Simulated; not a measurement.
# B3P2: which structure is lowest

2 trial structures of B3P2 are relaxed, then compared.

Method: DFT PBE, scalar-relativistic, plane waves, PAW.

### 1 Starting point

The structure is tetragonal, space group P4/mbm (No. 127). The conventional cell has a = 6.324 Å, b = 6.324 Å, c = 3.177 Å, α = 90.00°, β = 90.00°, γ = 90.00°. Around B (site symmetry 4/m) lie 4 P at 2.52 Å and 8 B at 2.81 Å. B (site symmetry m2m) has 6 P at 2.39 to 2.50 Å as nearest neighbours. P (site symmetry m2m) is surrounded by 1 P at 2.15 Å and 8 B at 2.39 to 2.52 Å.

Structure file:

```xyz
10
Lattice="6.3242 0.0000 0.0000 0.0000 6.3242 0.0000 0.0000 0.0000 3.1772" Properties=species:S:1:pos:R:3 pbc="T T T"
B     0.0000    0.0000    0.0000
B     3.1621    3.1621    0.0000
B     1.1384    4.3005    1.5886
B     2.0238    1.1384    1.5886
B     5.1859    2.0238    1.5886
B     4.3005    5.1859    1.5886
P     2.4032    5.5653    0.0000
P     0.7589    2.4032    0.0000
P     3.9210    0.7589    0.0000
P     5.5653    3.9210    0.0000
```

This is candidate A: Zr3Ga2 type (P4/mbm, No. 127).

### 2 Probe: one point at the start (candidate A)

input.yaml reads:

```yaml
crystal:
  lattice:
    - [6.3242276401, 0.0, 0.0]
    - [0.0, 6.3242276401, 0.0]
    - [0.0, 0.0, 3.1771735538]
  atoms:
    - { symbol: B, position: [0.0, 0.0, 0.0] }
    - { symbol: B, position: [0.5, 0.5, 0.0] }
    - { symbol: B, position: [0.18, 0.68, 0.5] }
    - { symbol: B, position: [0.32, 0.18, 0.5] }
    - { symbol: B, position: [0.82, 0.32, 0.5] }
    - { symbol: B, position: [0.68, 0.82, 0.5] }
    - { symbol: P, position: [0.38, 0.88, 0.0] }
    - { symbol: P, position: [0.12, 0.38, 0.0] }
    - { symbol: P, position: [0.62, 0.12, 0.0] }
    - { symbol: P, position: [0.88, 0.62, 0.0] }
basis:
  ecutwfc: 420
kpoints:
  mp_grid: { grid: [4, 4, 6] }
hamiltonian:
  xc: pbe
scf:
  occupations: { method: gaussian, width: 0.1 }
  lower_state_search: "off"
output:
  forces: true
  stress: true
  eigenvalues: true
```

Launch:

```bash
$ dft run input.yaml --threads 1 --pin off --max-ram 2560MiB --backend cpu --events-out ev --progress --plain --runs-dir out
```

Log, cut to the lines that bear on the results:

```text
Warning: RAYON_NUM_THREADS=1 ignored (pool sized by the plan → 1); use --threads N
[...]
Pseudopotentials: kind: paw
Pseudopotential: B, paw, valence charge 3, recommended cutoff 420 eV (normal), B.paw
Pseudopotential: P, paw, valence charge 5, recommended cutoff 420 eV (normal), P.paw
Functional definition: PBE
[...]
Crystal: 10 atoms, lattice volume = 127.074 Å³
Basis set: ecut = 420 eV, 2463 PW (Γ), exchange–correlation on 90×90×48 points (8 copies of the dense FFT grid, shifted against one another)
Bands: 29, of which v1, the nominal top of the filled ones, is band 19 counted from 1 (18 counted from 0)
Symmetry: 16 space group operations
Space group: P4/mbm (ITA 127), of the structure as read, at distance tolerance 5.0e-5 Å
[...]
Fermi energy:    7.978564 eV
[...]
--- Forces (eV/Å), atoms counted from 1 ---
  atom   1  B     -0.00000000    -0.00000000     0.00000000
  atom   2  B     -0.00000000     0.00000000     0.00000000
  atom   3  B      0.22073340     0.22073340     0.00000000
  atom   4  B     -0.22073340     0.22073340     0.00000000
  atom   5  B     -0.22073340    -0.22073340     0.00000000
  atom   6  B      0.22073340    -0.22073340     0.00000000
  atom   7  P     -1.90765902    -1.90765902     0.00000000
  atom   8  P      1.90765902    -1.90765902     0.00000000
[...]
--- Stress (GPa, compression-positive) ---
      -13.996212       0.000000       0.000000
        0.000000     -13.996212       0.000000
        0.000000       0.000000     -20.206402
  P = ⅓ Tr σ = -16.0663 GPa (-160.663 kbar)
--- Band table (eV; the first three rows and the last of 24) ---
[... band rows left out ...]
[...]
```

Wall time 7.5 s (1 thread of Arm Neoverse V1, shared host); peak memory 0.37 GiB.

From the probe: pressure -16.1 GPa, largest force 2.70 eV/Å, gap on this mesh none (metal). With stress or forces this large, a rough relaxation on a coarse mesh goes ahead of the careful one.

### 3 Coarse relaxation (candidate A)

Changes to input.yaml since step 2:

```diff
@@ -29 +29,6 @@
   eigenvalues: true
+relax:
+  adjacent_minimum: "off"
+  f_tol: 0.04
+  max_steps: 70
+  cell: { stress_tol: 0.4 }
```

Launch:

```bash
$ dft run input.yaml --threads 1 --pin off --max-ram 2560MiB --backend cpu --events-out ev --progress --plain --runs-dir out
```

Log:

```text
Warning: RAYON_NUM_THREADS=1 ignored (pool sized by the plan → 1); use --threads N
Engine: dft, aarch64-unknown-linux-gnu
[... 4 set-up lines as earlier in the session ...]
  parameter kappa = 0.804
  parameter beta = 0.06672455060314922
  exchange = pbe_x(kappa = kappa, mu = beta*pi^2/3)
  correlation = pbe_c(beta = beta)
Crystal: 10 atoms, lattice volume = 127.074 Å³
Basis set: ecut = 420 eV, 2463 PW (Γ), exchange–correlation on 90×90×48 points (8 copies of the dense FFT grid, shifted against one another)
Bands: 29, of which v1, the nominal top of the filled ones, is band 19 counted from 1 (18 counted from 0)
[... 2 set-up lines as earlier in the session ...]
k-points: 24 of 96
Non-local potential: B, projectors of the file, l = 0: 2, l = 1: 2, l = 2: 1
Non-local potential: P, projectors of the file, l = 0: 2, l = 1: 2, l = 2: 2
PAW form: soft (Blöchl's): semilocal exchange-correlation on the pseudo side does not see the compensation charge
PAW one-centre angular grid: B, 110 points (default); XC on 64 Gauss nodes
PAW one-centre angular grid: P, 110 points (default); XC on 64 Gauss nodes
Initial density: superposition of atomic densities (neutral atoms: chi_scale 0, normalization atom), corrected by the library's trained network
Initial wavefunctions: pseudopotential atomic-orbital guess
Functional: x = pbe(κ = 0.804, μ = 0.2195149727645171), c = pbe(β = 0.06672455060314922)
SCF iter   1: F=—  HF=-3939.786296 eV  |F-HF|=—  |Δ(HF+E_count)|=         —  Δρ=3.27e-3  dr2=1.07e-2  ethr=1.77e-3  ⟨swp⟩=6.3  Hψ=3592  notcnv=0
preconditioner: auto → Kerker (q_TF=auto, 2.231 Å⁻¹)  [metal: Δε(μ)=0.012 eV  Ē_g=7.804 eV  σ=0.100 eV  W_gap=0.07  n_scr=30 (ndim 8)  ℏωp=20.3 eV  f_vac=0.000  D(μ)=4.25/eV (n_scr^D=38)]
SCF iter   2: F=—  HF=-3939.786813 eV  |F-HF|=—  |Δ(HF+E_count)|=   5.16e-4  Δρ=1.89e-3  dr2=3.05e-3  ethr=2.83e-5  ⟨swp⟩=2.0  Hψ=1204  notcnv=0
SCF iter   3: F=—  HF=-3939.787038 eV  |F-HF|=—  |Δ(HF+E_count)|=   2.25e-4  Δρ=3.63e-4  dr2=2.60e-4  ethr=8.04e-6  ⟨swp⟩=2.1  Hψ=1076  notcnv=0
SCF iter   4: F=—  HF=-3939.787005 eV  |F-HF|=—  |Δ(HF+E_count)|=   3.22e-5  Δρ=1.26e-4  dr2=3.28e-5  ethr=6.83e-7  ⟨swp⟩=2.4  Hψ=962  notcnv=0
SCF iter   5: F=—  HF=-3939.787018 eV  |F-HF|=—  |Δ(HF+E_count)|=   1.30e-5  Δρ=2.12e-5  dr2=6.96e-7  ethr=8.62e-8  ⟨swp⟩=2.1  Hψ=1023  notcnv=0
SCF iter   6: F=—  HF=-3939.787018 eV  |F-HF|=—  |Δ(HF+E_count)|=   2.16e-8  Δρ=1.07e-5  dr2=1.74e-7  ethr=2.63e-10  ⟨swp⟩=9.9  Hψ=3328  notcnv=0
SCF iter   7: F=-3939.787018 eV  HF=-3939.787018 eV  |F-HF|=6.45e-9  |Δ(HF+E_count)|=   2.52e-8  Δρ=1.96e-6  dr2=1.06e-8  ethr=2.63e-10  ⟨swp⟩=4.8  Hψ=2220  notcnv=0
SCF 1 converged in 7 iterations: F = -3939.787018 eV  dr2 = 1.06e-8
relax step   1: F+E_penalty+E_count = -3939.78701833 eV  Δ(F+E_penalty+E_count) = +0.000e0 eV  max|allowed force component| = 1.908e0 eV/Å  Δτ_max = 0.0000 Å  P = -16.066 GPa  Ω = 127.074 Å³  (7 SCF iters, dr2 threshold 1.00e-7 eV, accepted)
Crystal: 10 atoms, lattice volume = 111.871 Å³
Basis set: ecut = 420 eV, 2175 PW (Γ), exchange–correlation on 90×90×48 points (8 copies of the dense FFT grid, shifted against one another)
Initial density: handed on by an earlier stage of this run
Initial wavefunctions: those handed on with the density
iter 1 solved again at ethr=4.39e-4 eV; its pass at ethr=3.10e-3 eV (dr2=1.67e-1 eV) is discarded
SCF iter   1: F=—  HF=-3942.096146 eV  |F-HF|=—  |Δ(HF+E_count)|=         —  Δρ=1.10e-2  dr2=1.68e-1  ethr=4.39e-4  ⟨swp⟩=1.0  Hψ=4275  notcnv=0
preconditioner: auto → Kerker (q_TF=auto, 2.279 Å⁻¹)  [metal: Δε(μ)=0.028 eV  Ē_g=8.403 eV  σ=0.100 eV  W_gap=0.16  n_scr=14 (ndim 8)  ℏωp=21.6 eV  f_vac=0.000  D(μ)=4.03/eV (n_scr^D=38)]
SCF iter   2: F=—  HF=-3942.056037 eV  |F-HF|=—  |Δ(HF+E_count)|=   4.01e-2  Δρ=5.13e-3  dr2=2.94e-2  ethr=4.39e-4  ⟨swp⟩=2.2  Hψ=1040  notcnv=0
SCF iter   3: F=—  HF=-3942.048492 eV  |F-HF|=—  |Δ(HF+E_count)|=   7.54e-3  Δρ=1.20e-3  dr2=1.44e-3  ethr=7.73e-5  ⟨swp⟩=2.6  Hψ=1132  notcnv=0
SCF iter   4: F=—  HF=-3942.048195 eV  |F-HF|=—  |Δ(HF+E_count)|=   2.97e-4  Δρ=1.74e-4  dr2=4.61e-5  ethr=3.80e-6  ⟨swp⟩=2.2  Hψ=1064  notcnv=0
SCF iter   5: F=—  HF=-3942.048207 eV  |F-HF|=—  |Δ(HF+E_count)|=   1.13e-5  Δρ=4.97e-5  dr2=4.99e-6  ethr=1.21e-7  ⟨swp⟩=2.7  Hψ=1082  notcnv=0
SCF iter   6: F=-3942.048207 eV  HF=-3942.048207 eV  |F-HF|=1.88e-8  |Δ(HF+E_count)|=   8.54e-8  Δρ=1.21e-5  dr2=1.17e-7  ethr=2.63e-9  ⟨swp⟩=6.5  Hψ=3175  notcnv=0
SCF 2 converged in 6 iterations: F = -3942.048207 eV  dr2 = 1.17e-7
relax step   2: F+E_penalty+E_count = -3942.04820668 eV  Δ(F+E_penalty+E_count) = -2.261e0 eV  max|allowed force component| = 1.806e0 eV/Å  Δτ_max = 0.0772 Å  P = -13.237 GPa  Ω = 111.871 Å³  energy of the carried Pulay correction = +9.307e-3 eV  (6 SCF iters, dr2 threshold 1.00e-6 eV, accepted)
Crystal: 10 atoms, lattice volume = 99.125 Å³
Basis set: ecut = 420 eV, 1925 PW (Γ), exchange–correlation on 90×90×48 points (8 copies of the dense FFT grid, shifted against one another)
iter 1 solved again at ethr=1.23e-3 eV; its pass at ethr=3.10e-3 eV (dr2=4.69e-1 eV) is discarded
SCF iter   1: F=—  HF=-3943.883628 eV  |F-HF|=—  |Δ(HF+E_count)|=         —  Δρ=1.95e-2  dr2=4.73e-1  ethr=1.23e-3  ⟨swp⟩=1.1  Hψ=4394  notcnv=0
preconditioner: auto → Kerker (q_TF=auto, 2.325 Å⁻¹)  [metal: Δε(μ)=0.066 eV  Ē_g=9.082 eV  σ=0.100 eV  W_gap=0.35  n_scr=14 (ndim 8)  ℏωp=23.0 eV  f_vac=0.000  D(μ)=3.96/eV (n_scr^D=38)]
SCF iter   2: F=—  HF=-3943.767002 eV  |F-HF|=—  |Δ(HF+E_count)|=   1.17e-1  Δρ=9.43e-3  dr2=1.03e-1  ethr=1.23e-3  ⟨swp⟩=2.3  Hψ=966  notcnv=0
SCF iter   3: F=—  HF=-3943.734441 eV  |F-HF|=—  |Δ(HF+E_count)|=   3.26e-2  Δρ=1.39e-3  dr2=1.66e-3  ethr=2.70e-4  ⟨swp⟩=2.4  Hψ=1122  notcnv=0
SCF iter   4: F=—  HF=-3943.734178 eV  |F-HF|=—  |Δ(HF+E_count)|=   2.64e-4  Δρ=3.45e-4  dr2=1.26e-4  ethr=4.38e-6  ⟨swp⟩=2.1  Hψ=1107  notcnv=0
SCF iter   5: F=—  HF=-3943.734165 eV  |F-HF|=—  |Δ(HF+E_count)|=   1.32e-5  Δρ=5.12e-5  dr2=3.53e-6  ethr=3.31e-7  ⟨swp⟩=2.3  Hψ=1070  notcnv=0
SCF iter   6: F=-3943.734165 eV  HF=-3943.734165 eV  |F-HF|=2.49e-8  |Δ(HF+E_count)|=   5.78e-8  Δρ=1.70e-5  dr2=2.08e-7  ethr=2.63e-9  ⟨swp⟩=6.6  Hψ=3245  notcnv=0
the search or the solves at the SCF's close seem to have found levels that the self-consistency loop had missed (the run counts 1). By its estimate they hold under 1e-12 electrons; where the run keeps them, the occupations were computed again with them
SCF 3 converged in 6 iterations: F = -3943.734165 eV  dr2 = 2.08e-7
relax step   3: F+E_penalty+E_count = -3943.73416458 eV  Δ(F+E_penalty+E_count) = -1.686e0 eV  max|allowed force component| = 8.396e-1 eV/Å  Δτ_max = 0.1298 Å  P = -1.388 GPa  Ω = 99.125 Å³  energy of the carried Pulay correction = +1.808e-2 eV  (6 SCF iters, dr2 threshold 1.00e-6 eV, accepted)
[... from here on, the SCF cycles and remarks between the steps are left out ...]
relax step   4: F+E_penalty+E_count = -3944.09687285 eV  Δ(F+E_penalty+E_count) = -3.627e-1 eV  max|allowed force component| = 2.902e-1 eV/Å  Δτ_max = 0.1158 Å  P = +6.011 GPa  Ω = 96.388 Å³  energy of the carried Pulay correction = +2.009e-2 eV  (6 SCF iters, dr2 threshold 1.00e-6 eV, accepted)
relax step   5: F+E_penalty+E_count = -3944.35771104 eV  Δ(F+E_penalty+E_count) = -2.608e-1 eV  max|allowed force component| = 7.722e-2 eV/Å  Δτ_max = 0.1011 Å  P = +5.112 GPa  Ω = 101.149 Å³  energy of the carried Pulay correction = +1.662e-2 eV  (6 SCF iters, dr2 threshold 1.00e-6 eV, accepted)
relax step   6: F+E_penalty+E_count = -3944.60145744 eV  Δ(F+E_penalty+E_count) = -2.437e-1 eV  max|allowed force component| = 2.919e-1 eV/Å  Δτ_max = 0.0835 Å  P = -0.015 GPa  Ω = 109.739 Å³  energy of the carried Pulay correction = +1.071e-2 eV  (5 SCF iters, dr2 threshold 1.00e-6 eV, accepted)
relax step   7: F+E_penalty+E_count = -3944.75595097 eV  Δ(F+E_penalty+E_count) = -1.545e-1 eV  max|allowed force component| = 2.295e-1 eV/Å  Δτ_max = 0.1635 Å  P = -1.391 GPa  Ω = 121.214 Å³  energy of the carried Pulay correction = +3.452e-3 eV  (6 SCF iters, dr2 threshold 1.00e-6 eV, accepted)
relax step   8: F+E_penalty+E_count = -3945.05327961 eV  Δ(F+E_penalty+E_count) = -2.973e-1 eV  max|allowed force component| = 7.107e-1 eV/Å  Δτ_max = 0.1949 Å  P = -7.790 GPa  Ω = 125.054 Å³  energy of the carried Pulay correction = +1.171e-3 eV  (6 SCF iters, dr2 threshold 1.00e-6 eV, accepted)
relax step   9: F+E_penalty+E_count = -3945.74709604 eV  Δ(F+E_penalty+E_count) = -6.938e-1 eV  max|allowed force component| = 6.795e-1 eV/Å  Δτ_max = 0.1945 Å  P = -6.123 GPa  Ω = 127.764 Å³  energy of the carried Pulay correction = -3.963e-4 eV  (6 SCF iters, dr2 threshold 1.00e-6 eV, accepted)
relax step  10: F+E_penalty+E_count = -3947.01764958 eV  Δ(F+E_penalty+E_count) = -1.271e0 eV  max|allowed force component| = 1.069e0 eV/Å  Δτ_max = 0.1901 Å  P = -10.566 GPa  Ω = 125.171 Å³  energy of the carried Pulay correction = +1.103e-3 eV  (7 SCF iters, dr2 threshold 1.00e-6 eV, accepted)
relax step  11: F+E_penalty+E_count = -3949.44514596 eV  Δ(F+E_penalty+E_count) = -2.427e0 eV  max|allowed force component| = 1.284e0 eV/Å  Δτ_max = 0.1931 Å  P = -11.133 GPa  Ω = 120.802 Å³  energy of the carried Pulay correction = +3.700e-3 eV  (6 SCF iters, dr2 threshold 1.00e-6 eV, accepted)
relax step  12: F+E_penalty+E_count = -3951.03158511 eV  Δ(F+E_penalty+E_count) = -1.586e0 eV  max|allowed force component| = 1.815e0 eV/Å  Δτ_max = 0.1908 Å  P = +0.713 GPa  Ω = 111.514 Å³  energy of the carried Pulay correction = +9.540e-3 eV  (7 SCF iters, dr2 threshold 1.00e-6 eV, accepted)
relax step  13: F+E_penalty+E_count = -3951.16959274 eV  Δ(F+E_penalty+E_count) = -1.380e-1 eV  max|allowed force component| = 1.484e0 eV/Å  Δτ_max = 0.1949 Å  P = -0.087 GPa  Ω = 116.067 Å³  energy of the carried Pulay correction = +6.621e-3 eV  (6 SCF iters, dr2 threshold 1.00e-6 eV, accepted)
relax step  14: F+E_penalty+E_count = -3951.50608925 eV  Δ(F+E_penalty+E_count) = -3.365e-1 eV  max|allowed force component| = 1.066e-1 eV/Å  Δτ_max = 0.0579 Å  P = -0.121 GPa  Ω = 114.884 Å³  energy of the carried Pulay correction = +7.369e-3 eV  (6 SCF iters, dr2 threshold 1.00e-6 eV, accepted)
relax step  15: F+E_penalty+E_count = -3951.51395527 eV  Δ(F+E_penalty+E_count) = -7.866e-3 eV  max|allowed force component| = 2.766e-2 eV/Å  Δτ_max = 0.0135 Å  P = -0.101 GPa  Ω = 114.754 Å³  energy of the carried Pulay correction = +7.451e-3 eV  (4 SCF iters, dr2 threshold 1.00e-6 eV, accepted)
Initial wavefunctions: pseudopotential atomic-orbital guess (no wavefunctions were taken with the density)
iter 1 solved again at ethr=1.93e-7 eV; its pass at ethr=3.10e-3 eV (dr2=7.34e-5 eV) is discarded
SCF iter   1: F=—  HF=-3951.508149 eV  |F-HF|=—  |Δ(HF+E_count)|=         —  Δρ=1.57e-4  dr2=3.40e-6  ethr=1.93e-7  ⟨swp⟩=3.2  Hψ=5775  notcnv=0
preconditioner: auto → Resta (q_TF=auto, 2.269 Å⁻¹)  ε∞=6.3  [insulator: Δε(μ)=0.141 eV  Ē_g=9.277 eV  σ=0.100 eV  W_gap=0.57  n_scr=22 (ndim 8)  ℏωp=21.4 eV  f_vac=0.000  D(μ)=1.80/eV (n_scr^D=8)  ε∞_Penn≈6.3]
SCF iter   2: F=—  HF=-3951.508174 eV  |F-HF|=—  |Δ(HF+E_count)|=   2.52e-5  Δρ=8.41e-5  dr2=9.10e-7  ethr=8.95e-9  ⟨swp⟩=2.5  Hψ=1157  notcnv=0
SCF iter   3: F=—  HF=-3951.508181 eV  |F-HF|=—  |Δ(HF+E_count)|=   6.98e-6  Δρ=7.90e-6  dr2=2.12e-8  ethr=2.39e-9  ⟨swp⟩=2.0  Hψ=1125  notcnv=0
SCF iter   4: F=-3951.508181 eV  HF=-3951.508181 eV  |F-HF|=6.95e-10  |Δ(HF+E_count)|=   5.29e-8  Δρ=1.29e-6  dr2=1.56e-9  ethr=1.68e-11  ⟨swp⟩=7.9  Hψ=3296  notcnv=0
SCF 16 converged in 4 iterations: F = -3951.508181 eV  dr2 = 1.56e-9
relax step  16: F+E_penalty+E_count = -3951.50818131 eV  Δ(F+E_penalty+E_count) = +5.774e-3 eV  max|allowed force component| = 2.728e-2 eV/Å  Δτ_max = 0.0000 Å  P = -0.142 GPa  Ω = 114.754 Å³  stress off target by 3.35e-1 GPa  SCF on the basis re-selected at this cell (its energy is not comparable with the rows above)  (4 SCF iters)
basis re-selected at this cell: Δ(F+E_penalty+E_count) = +5.774e-3 eV, ΔP = -0.041 GPa vs the last step (what re-selecting the basis moved, of the pressure what is left beyond the Pulay correction that the steps carried, after the strain that the cell walked since its last selection, with what the two solves' SCF thresholds leave and, on support functions, any second-order correction that the steps lacked; it is no measure of the basis error at this ecutwfc). This SCF's stress stands 3.35e-1 GPa from its target on what of the cell is left free (relax.cell.stress_tol is 4.00e-1 GPa) and its largest allowed force component is 2.73e-2 eV/Å (relax.f_tol is 4.00e-2 eV/Å): within both
SCF converged after 4 iterations
Free energy (F): -3951.508181 eV
Harris-Foulkes:  -3951.508181 eV  (|F-HF|=6.95e-10)
Internal energy: -3951.499170 eV  (E = F + TS)
E sigma→0 (E₀):  -3951.503676 eV
Entropy (-TS):   -0.009011 eV (-0.901 meV/atom)
Fermi energy:    8.571486 eV
--- Per-component energies (eV) ---
  E_band       = 93.833891
  E_kinetic    = 561.512917
  E_local      = -315.156090  (includes V_loc(G=0)·N_el)
  E_nonlocal   = 209.243115
  E_hartree    = 75.937176
  E_xc         = -435.522924
  E_vxc        = -467.844802  (∫ρ·V_xc dr)
  E_paw        = -2748.449089  (= ΣΔE_a)
  E_vpaw       = -45.795480  (= ΣTr[D̂ρ^β])
  E_aug_tail   = -0.000004  (compensation charges beyond the density's cutoff)
  E_ewald      = -1299.064272
  E_smearing   = -0.009011  (= −TS)
  E_closure    = -0.000000  (closes the sum)
  Σ components = -3951.508181   (vs F -3951.508181, Δ=0.00e0)
--- Forces (eV/Å), atoms counted from 1 ---
  atom   1  B     -0.00000000    -0.00000000     0.00000000
  atom   2  B     -0.00000000     0.00000000    -0.00000000
  atom   3  B      0.02728014     0.02728014    -0.00000000
  atom   4  B     -0.02728014     0.02728014     0.00000000
  atom   5  B     -0.02728014    -0.02728014     0.00000000
  atom   6  B      0.02728014    -0.02728014    -0.00000000
  atom   7  P      0.01083314     0.01083314    -0.00000000
  atom   8  P     -0.01083314     0.01083314    -0.00000000
  atom   9  P     -0.01083314    -0.01083314     0.00000000
  atom  10  P      0.01083314    -0.01083314     0.00000000
  max |Σ_I F_I| component: 2.08e-17 eV/Å
--- Stress (GPa, compression-positive) ---
       -0.334888      -0.000000       0.000000
       -0.000000      -0.334888       0.000000
        0.000000       0.000000       0.244795
  P = ⅓ Tr σ = -0.1417 GPa (-1.417 kbar)
--- Band table (eV; the first three rows and the last of 24) ---
  k-point 0: bands = ["-6.5344", "-4.0789", "-4.0789", "-3.0144", "-1.3423", "0.2051", "1.5306", "1.5306", "1.7731", "4.6330", "6.2720", "6.2968", "6.7861", "6.7861", "6.8886", "6.8886", "8.2684", "8.7356", "9.6302", "9.6302", "9.9125", "10.5170", "11.0243", "11.3677", "11.3677", "11.7831", "12.5735", "12.6016", "13.1650"]
  k-point 1: bands = ["-6.2258", "-3.7725", "-3.7725", "-2.7050", "-1.0915", "0.5157", "1.4979", "1.8036", "1.8036", "3.4565", "4.7860", "4.8343", "4.8343", "6.2511", "7.1886", "7.1886", "7.5350", "8.6927", "9.0442", "9.6200", "9.6200", "10.1139", "11.2542", "11.5052", "11.5052", "12.7594", "13.0258", "13.1071", "13.1255"]
  k-point 2: bands = ["-5.3869", "-2.9453", "-2.9453", "-1.8145", "-0.4677", "-0.3176", "1.1846", "2.2941", "2.2941", "2.5629", "2.5629", "2.7412", "3.5487", "5.5401", "5.7943", "6.3608", "7.3963", "7.3963", "8.2567", "8.2567", "9.6545", "9.8773", "11.0012", "11.9478", "11.9478", "12.9842", "13.8830", "13.8950", "15.1539"]
  k-point 23: bands = ["-3.0968", "-3.0968", "-3.0251", "-3.0251", "-0.5346", "-0.5346", "0.5792", "0.5792", "3.4846", "3.4846", "3.9165", "3.9165", "4.6767", "4.6767", "5.1727", "5.1727", "6.6296", "6.6296", "6.8835", "6.8835", "9.7757", "9.7757", "10.3915", "10.3915", "11.5354", "11.5354", "12.6236", "12.6236", "14.9057"]
--- Relaxed structure (15 steps of the walk, 15 accepted, 1 SCFs on fresh bases) ---
  F+E_penalty+E_count = -3951.50818131 eV   max|allowed force component| = 2.728e-2 eV/Å   (the final SCF, on the basis selected at the relaxed cell)
  cell:  # Å, volume = 114.7542 Å³
    - [5.995805160111641, 1.0417522798127383e-32, 0.0]
    - [1.0417522798127383e-32, 5.995805160111641, 0.0]
    - [0.0, 0.0, 3.1920788606420203]
  atoms:
    - { symbol: B, position: [1.3166307664024865e-18, 1.3703941798030409e-33, 0.0] }
    - { symbol: B, position: [0.49999999999999994, 0.49999999999999994, 0.0] }
    - { symbol: B, position: [0.0951140164161208, 0.5951140164161208, 0.5] }
    - { symbol: B, position: [0.4048859835838791, 0.09511401641612079, 0.5] }
    - { symbol: B, position: [0.9048859835838793, 0.4048859835838791, 0.5] }
    - { symbol: B, position: [0.5951140164161208, 0.9048859835838793, 0.5] }
    - { symbol: P, position: [0.21976682578625084, 0.7197668257862507, 0.0] }
    - { symbol: P, position: [0.2802331742137492, 0.21976682578625084, 0.0] }
    - { symbol: P, position: [0.780233174213749, 0.2802331742137492, 0.0] }
    - { symbol: P, position: [0.7197668257862507, 0.780233174213749, 0.0] }
```

Wall time 2 min (1 thread of Arm Neoverse V1, shared host); peak memory 0.38 GiB.

Relaxation path:

| step | energy from step 1 (eV/cell) | largest force component (eV/Å) | pressure (GPa) | volume (Å³) |
| --- | --- | --- | --- | --- |
| 1 | 0.0000 | 1.9077 | -16.07 | 127.07 |
| 2 | -2.2612 | 1.8059 | -13.24 | 111.87 |
| 3 | -3.9471 | 0.8396 | -1.39 | 99.12 |
| 4 | -4.3099 | 0.2902 | 6.01 | 96.39 |
| 5 | -4.5707 | 0.0772 | 5.11 | 101.15 |
| 6 | -4.8144 | 0.2919 | -0.02 | 109.74 |
| 7 | -4.9689 | 0.2295 | -1.39 | 121.21 |
| 8 | -5.2663 | 0.7107 | -7.79 | 125.05 |
| 9 | -5.9601 | 0.6795 | -6.12 | 127.76 |
| 10 | -7.2306 | 1.0694 | -10.57 | 125.17 |
| 11 | -9.6581 | 1.2840 | -11.13 | 120.80 |
| 12 | -11.2446 | 1.8149 | 0.71 | 111.51 |
| 13 | -11.3826 | 1.4843 | -0.09 | 116.07 |
| 14 | -11.7191 | 0.1066 | -0.12 | 114.88 |
| 15 | -11.7269 | 0.0277 | -0.10 | 114.75 |
| 16 | -11.7212 | 0.0273 | -0.14 | 114.75 |

Step 1 is the start. Step 16 repeats the geometry before it on a plane-wave basis chosen anew for that cell, so its energy need not be comparable with the rows above.

|  | before | after | change |
| --- | --- | --- | --- |
| a (Å) | 6.324 | 5.996 | -5.2 % |
| b (Å) | 6.324 | 5.996 | -5.2 % |
| c (Å) | 3.177 | 3.192 | +0.5 % |
| volume (Å³/atom) | 12.71 | 11.48 | -9.7 % |
| shortest distance (Å) | 2.147 | 1.613 | -24.9 % |
| space group (0.01 Å) | P4/mbm | P4/mbm | same |

Forces and stress were held to the start's 16 operations: a distortion of lower symmetry was not tested.

(Part 1 of 4 ends here.)
